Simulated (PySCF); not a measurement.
# C3H8OSi: the cost of one run

Computed with PySCF 2.14.0, with density-fitted response routines of our own, on a single molecule in the gas phase. Atoms count from 0, in the outputs and in this text.

### Step 1. The starting structure

13 atoms, charge 0, multiplicity 1; geometry from: GFN2-xTB. The atoms were then displaced at random by about 0.01 Å, so the start is not that level's minimum.

Bonds of the start (Å): C0–C1 1.31, C1–C2 1.51, C1–O3 1.38, O3–Si4 1.59, C0–H5 1.10, C0–H6 1.08, C2–H7 1.08, C2–H8 1.06, C2–H9 1.08, Si4–H10 1.46, Si4–H11 1.44, Si4–H12 1.46.

### Step 2. Optimising the geometry at PBE0-D3(BJ)/def2-SVP

The job: settings as JSON, then the geometry in Å.

```
{"job": {"xc": "PBE0", "basis": "def2-SVP", "d3": "d3bj", "grid": 1, "shake": 0.01, "kind": "geom"}, "charge": 0, "multiplicity": 1}
C     -0.611720     0.971910     0.969740
C     -0.577080     0.033650     0.052200
C     -1.792580    -0.645410    -0.540280
O      0.618660    -0.440610    -0.458850
Si     2.153840    -0.125720    -0.215990
H     -1.578580     1.352590     1.339050
H      0.267030     1.454700     1.357680
H     -1.705140    -1.706970    -0.337290
H     -1.783050    -0.501850    -1.592880
H     -2.690770    -0.244070    -0.100030
H      2.458280     1.272370    -0.519480
H      2.740720    -1.065260    -1.139680
H      2.506210    -0.372200     1.175500
```

Run with:

```
> OMP_NUM_THREADS=1 python probes_run.py task.json out
```

This one command runs all jobs of the session in turn.

**Question.** How long does this first job take on 1 thread of Arm Neoverse V1, shared host, and how much memory does it need?

About 42 s, with a peak of 0.47 GiB.
